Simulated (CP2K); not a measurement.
**GeH2O2 (SMILES [OH][Ge][OH]) at 3 levels**

Aim: a comparison of 3 runs (AM1, PM3, PM6) of GeH2O2. 

The calculation is run with CP2K 2026.2.

6 further runs of the same task are left out: 6 set aside as unsound or not needed.

## (1) The structure to begin with

GeH2O2: 5 atoms, total charge 0, spin state singlet. SMILES: `[OH][Ge][OH]`. One bond was lengthened or shortened from a relaxed shape.

Bond lengths: O1–Ge2 1.790 Å, Ge2–O3 1.790 Å, O1–H4 0.961 Å, O3–H5 1.105 Å. Angles: O1–Ge2–O3 102.4°, Ge2–O1–H4 118.8°, Ge2–O3–H5 118.8°.

## (2) The energy at AM1 (run 1)

job.inp

```
&FORCE_EVAL
  METHOD QS
  &DFT
    ! Quickstep
    &QS
      METHOD AM1
      EPS_DEFAULT 1.0E-10
      &SE
        &COULOMB
          CUTOFF [angstrom] 50
          RC_RANGE [angstrom] 0
        &END COULOMB
        &EXCHANGE
          CUTOFF [angstrom] 50
          RC_RANGE [angstrom] 0
        &END EXCHANGE
      &END SE
    &END QS
    &POISSON
      PERIODIC NONE
      POISSON_SOLVER ANALYTIC
    &END POISSON
    ! SCF settings
    &SCF
      SCF_GUESS ATOMIC
      EPS_SCF 1.0E-06
      MAX_SCF 150
      &DIAGONALIZATION
        ALGORITHM STANDARD
      &END DIAGONALIZATION
      &MIXING
        METHOD DIRECT_P_MIXING
        ALPHA 0.4
      &END MIXING
    &END SCF
    ! extra output
    &PRINT
      &MOMENTS
        PERIODIC F
        REFERENCE COM
        MAX_MOMENT 1
      &END MOMENTS
      &MO ON
        ENERGIES T
        OCCUPATION_NUMBERS T
        NDIGITS 6
        &EACH
          QS_SCF 0
        &END EACH
        ADD_LAST NUMERIC
      &END MO
      &HIRSHFELD OFF
      &END HIRSHFELD
    &END PRINT
  &END DFT
  ! structure
  &SUBSYS
    &CELL
      ABC 12.7 11.5 11.8
      PERIODIC NONE
    &END CELL
    &COORD
      O     -1.353672    -0.197801    -0.272710
      Ge    -0.329072    -0.994101     0.959990
      O      1.269228    -0.240601     0.674890
      H     -0.953572     0.452499    -0.856810
      H      1.366400     0.513200    -0.127900
    &END COORD
    &TOPOLOGY
      &CENTER_COORDINATES
      &END CENTER_COORDINATES
    &END TOPOLOGY
  &END SUBSYS
&END FORCE_EVAL

&GLOBAL
  PROJECT_NAME job
  RUN_TYPE ENERGY
  PRINT_LEVEL MEDIUM
&END GLOBAL
```

Launch:

```
$ OMP_NUM_THREADS=1 cp2k.psmp job.inp > job.out
```

The log of the run:

```text
CP2K| version string:                                       CP2K version 2026.2
[...]
 GLOBAL| Method name                                                        CP2K
[...]
 GLOBAL| Run type                                                         ENERGY
[...]
                             - Atoms:                                          5
[...]
                             - Spherical basis functions:                     14
[...]
 Number of electrons:                                                         18
[...]
     1 P_Mix/Diag. 0.40E+00    0.0     0.64920436       -24.2704103153 -2.43E+01
[...]
    16 DIIS/Diag.  0.19E-06    0.0     0.00000023       -27.6154748175 -5.71E-12
  *** SCF run converged in    16 steps ***
  Core-core repulsion energy [eV]:                            742.76336980533370
  Core Hamiltonian energy [eV]:                             -1277.64838396788105
  Two-electron integral energy [eV]:                         -433.14054295754488
  Electronic energy [eV]:                                   -1494.21865544665366
  Total energy [eV]:                                         -751.45528564131973
  Atomic reference energy [eV]:                               747.26561974160381
  Heat of formation [kcal/mol]:                               -96.61599853494367
[...]
 SE_DIPOLE| Moment [Debye]         -0.40687898      -1.12074533       1.10707514
 SE_DIPOLE| Derivative [a.u.]       0.00000000       0.00000000       0.00000000
 ENERGY| Total FORCE_EVAL ( QS ) energy [hartree]            -27.615474817546428
[...]
```

It took 0.2 s on 1 thread of Arm Neoverse V2, shared host.

## (3) The energy at PM3 (run 2)

molecule.xyz

```xyz
5

O     -1.353672    -0.197801    -0.272710
Ge    -0.329072    -0.994101     0.959990
O      1.269228    -0.240601     0.674890
H     -0.953572     0.452499    -0.856810
H      1.366400     0.513200    -0.127900
```

run.inp

```
&FORCE_EVAL
   METHOD QS
   &DFT
      ! Quickstep
      &QS
         METHOD PM3
         EPS_DEFAULT 1.0E-10
         &SE
            &COULOMB
               CUTOFF [angstrom] 50
               RC_RANGE [angstrom] 0
            &END COULOMB
            &EXCHANGE
               CUTOFF [angstrom] 50
               RC_RANGE [angstrom] 0
            &END EXCHANGE
         &END SE
      &END QS
      ! isolated system
      &POISSON
         PERIODIC NONE
         POISSON_SOLVER ANALYTIC
      &END POISSON
      ! SCF settings
      &SCF
         SCF_GUESS ATOMIC
         EPS_SCF 1.0E-06
         MAX_SCF 150
         ADDED_MOS 8
         &DIAGONALIZATION
            ALGORITHM STANDARD
         &END DIAGONALIZATION
         &MIXING
            METHOD DIRECT_P_MIXING
            ALPHA 0.4
         &END MIXING
      &END SCF
      ! extra output
      &PRINT
         &MOMENTS
            PERIODIC F
            REFERENCE COM
            MAX_MOMENT 1
         &END MOMENTS
         &MO ON
            ENERGIES T
            OCCUPATION_NUMBERS T
            NDIGITS 6
            &EACH
               QS_SCF 0
            &END EACH
            ADD_LAST NUMERIC
         &END MO
         &HIRSHFELD OFF
         &END HIRSHFELD
      &END PRINT
   &END DFT
   ! atoms, cell and kinds
   &SUBSYS
      ! vacuum box
      &CELL
         ABC 18.7 17.5 17.8
         PERIODIC NONE
      &END CELL
      &TOPOLOGY
         COORD_FILE_NAME molecule.xyz
         COORD_FILE_FORMAT XYZ
         &CENTER_COORDINATES
         &END CENTER_COORDINATES
      &END TOPOLOGY
   &END SUBSYS
&END FORCE_EVAL

&GLOBAL
   PROJECT run
   RUN_TYPE ENERGY
   PRINT_LEVEL MEDIUM
&END GLOBAL
```

Launch:

```
$ OMP_NUM_THREADS=1 cp2k.psmp run.inp > run.out
```

The log of the run:

```text
CP2K| version string:                                       CP2K version 2026.2
[...]
 GLOBAL| Method name                                                        CP2K
[...]
 GLOBAL| Run type                                                         ENERGY
[...]
 *** WARNING in qs_environment.F:2210 :: More added MOs requested than     ***
 *** available. The full set of unoccupied MOs will be used. Use           ***
 *** 'ADDED_MOS -1' to always use all available MOs and to get rid of this ***
[...]
                             - Atoms:                                          5
[...]
                             - Spherical basis functions:                     14
[...]
 Number of electrons:                                                         18
[...]
     1 P_Mix/Diag. 0.40E+00    0.0     0.63559764       -22.6578912643 -2.27E+01
[...]
    21 DIIS/Diag.  0.27E-06    0.0     0.00000043       -25.9855366967 -3.56E-12
  *** SCF run converged in    21 steps ***
  Core-core repulsion energy [eV]:                            693.37142939787736
  Core Hamiltonian energy [eV]:                             -1178.98774671870842
  Two-electron integral energy [eV]:                         -442.97219290252809
  Electronic energy [eV]:                                   -1400.47384316997250
  Total energy [eV]:                                         -707.10241377209513
  Atomic reference energy [eV]:                               702.41190034160377
  Heat of formation [kcal/mol]:                              -108.16581788996852
[...]
 SE_DIPOLE| Moment [Debye]         -0.26938350      -0.81248517       0.81330274
 SE_DIPOLE| Derivative [a.u.]       0.00000000       0.00000000       0.00000000
 ENERGY| Total FORCE_EVAL ( QS ) energy [hartree]            -25.985536696683887
[...]
```

It took 0.22 s on 1 thread of Arm Neoverse V2, shared host.

## (4) The energy at PM6 (run 3)

gas.inp

```
&GLOBAL
    PROJECT gas
    RUN_TYPE ENERGY
    PRINT_LEVEL MEDIUM
&END GLOBAL
&FORCE_EVAL
    METHOD QS
    &DFT
        &QS
            METHOD PM6
            EPS_DEFAULT 1.0E-10
            &SE
                &COULOMB
                    CUTOFF [angstrom] 50
                    RC_RANGE [angstrom] 0
                &END COULOMB
                &EXCHANGE
                    CUTOFF [angstrom] 50
                    RC_RANGE [angstrom] 0
                &END EXCHANGE
            &END SE
        &END QS
        # no periodic images
        &POISSON
            PERIODIC NONE
            POISSON_SOLVER ANALYTIC
        &END POISSON
        # SCF settings
        &SCF
            SCF_GUESS ATOMIC
            EPS_SCF 1.0E-07
            MAX_SCF 150
            ADDED_MOS 4
            &DIAGONALIZATION
                ALGORITHM STANDARD
            &END DIAGONALIZATION
            &MIXING
                METHOD DIRECT_P_MIXING
                ALPHA 0.4
            &END MIXING
        &END SCF
        # extra output
        &PRINT
            &MOMENTS
                PERIODIC F
                REFERENCE COM
                MAX_MOMENT 1
            &END MOMENTS
            &MO ON
                ENERGIES T
                OCCUPATION_NUMBERS T
                NDIGITS 6
                &EACH
                    QS_SCF 0
                &END EACH
                ADD_LAST NUMERIC
            &END MO
            &HIRSHFELD OFF
            &END HIRSHFELD
        &END PRINT
    &END DFT
    # structure
    &SUBSYS
        # box in angstrom
        &CELL
            ABC 12.7 11.5 11.8
            PERIODIC NONE
        &END CELL
        &COORD
            SCALED T
            O    0.39291055   0.50370865   0.47251695
            Ge   0.47358772   0.43446517   0.57698305
            O    0.59943811   0.49998691   0.55282203
            H    0.42441449   0.56025648   0.42301695
            H    0.60708945   0.56553483   0.48478898
        &END COORD
    &END SUBSYS
&END FORCE_EVAL
```

Launch:

```
$ OMP_NUM_THREADS=1 cp2k.psmp -i gas.inp -o gas.out
```

The log of the run:

```text
CP2K| version string:                                       CP2K version 2026.2
[...]
 GLOBAL| Method name                                                        CP2K
[...]
 GLOBAL| Run type                                                         ENERGY
[...]
                             - Atoms:                                          5
[...]
                             - Spherical basis functions:                     14
[...]
 Number of electrons:                                                         18
[...]
     1 P_Mix/Diag. 0.40E+00    0.0     0.82405306       -22.1654986364 -2.22E+01
[...]
    17 DIIS/Diag.  0.53E-07    0.0     0.00000005       -25.4038088756 -1.03E-13
  *** SCF run converged in    17 steps ***
  Core-core repulsion energy [eV]:                            694.75063984278654
  Core Hamiltonian energy [eV]:                             -1182.91715461997615
  Two-electron integral energy [eV]:                         -406.21255991271136
  Electronic energy [eV]:                                   -1386.02343457633197
  Total energy [eV]:                                         -691.27279473354542
  Atomic reference energy [eV]:                               686.98619574160386
  Heat of formation [kcal/mol]:                               -98.85132892180962
[...]
 SE_DIPOLE| Moment [Debye]         -0.36846014      -0.88966534       0.86656581
 SE_DIPOLE| Derivative [a.u.]       0.00000000       0.00000000       0.00000000
 ENERGY| Total FORCE_EVAL ( QS ) energy [hartree]            -25.403808875636823
[...]
```

It took 0.2 s on 1 thread of Arm Neoverse V2, shared host.

## (5) Overview of the runs

```csv
run,level,cell,vacuum round the molecule,energy (Eh),dipole moment (D),HOMO energy (eV),heat of formation (kcal/mol),wall time
1,AM1,"(12.7, 11.5, 11.8)",5,-27.615475,1.63,-8.76,-96.6,0.2 s
2,PM3,"(18.7, 17.5, 17.8)",8,-25.985537,1.18,-10.14,-108.2,0.22 s
3,PM6,"(12.7, 11.5, 11.8)",5,-25.403809,1.30,-9.63,-98.9,0.2 s
```

## (6) What came out

| quantity | value |
| --- | --- |
| run 3: total energy | -25.40381 Eh |
| run 3: dipole moment | 1.30 D |
| run 3: HOMO energy | -9.63 eV |
| run 3: LUMO energy | -0.32 eV |
| run 3: HOMO–LUMO gap | 9.31 eV |
| run 3: heat of formation | -98.9 kcal/mol |

In words: The dipole moment (its size) runs from 1.18 D (PM3) to 1.63 D (AM1). Force-field and semi-empirical energies have zeros of their own, so their totals don't compare. All runs together took 0.62 s, the longest 0.22 s.
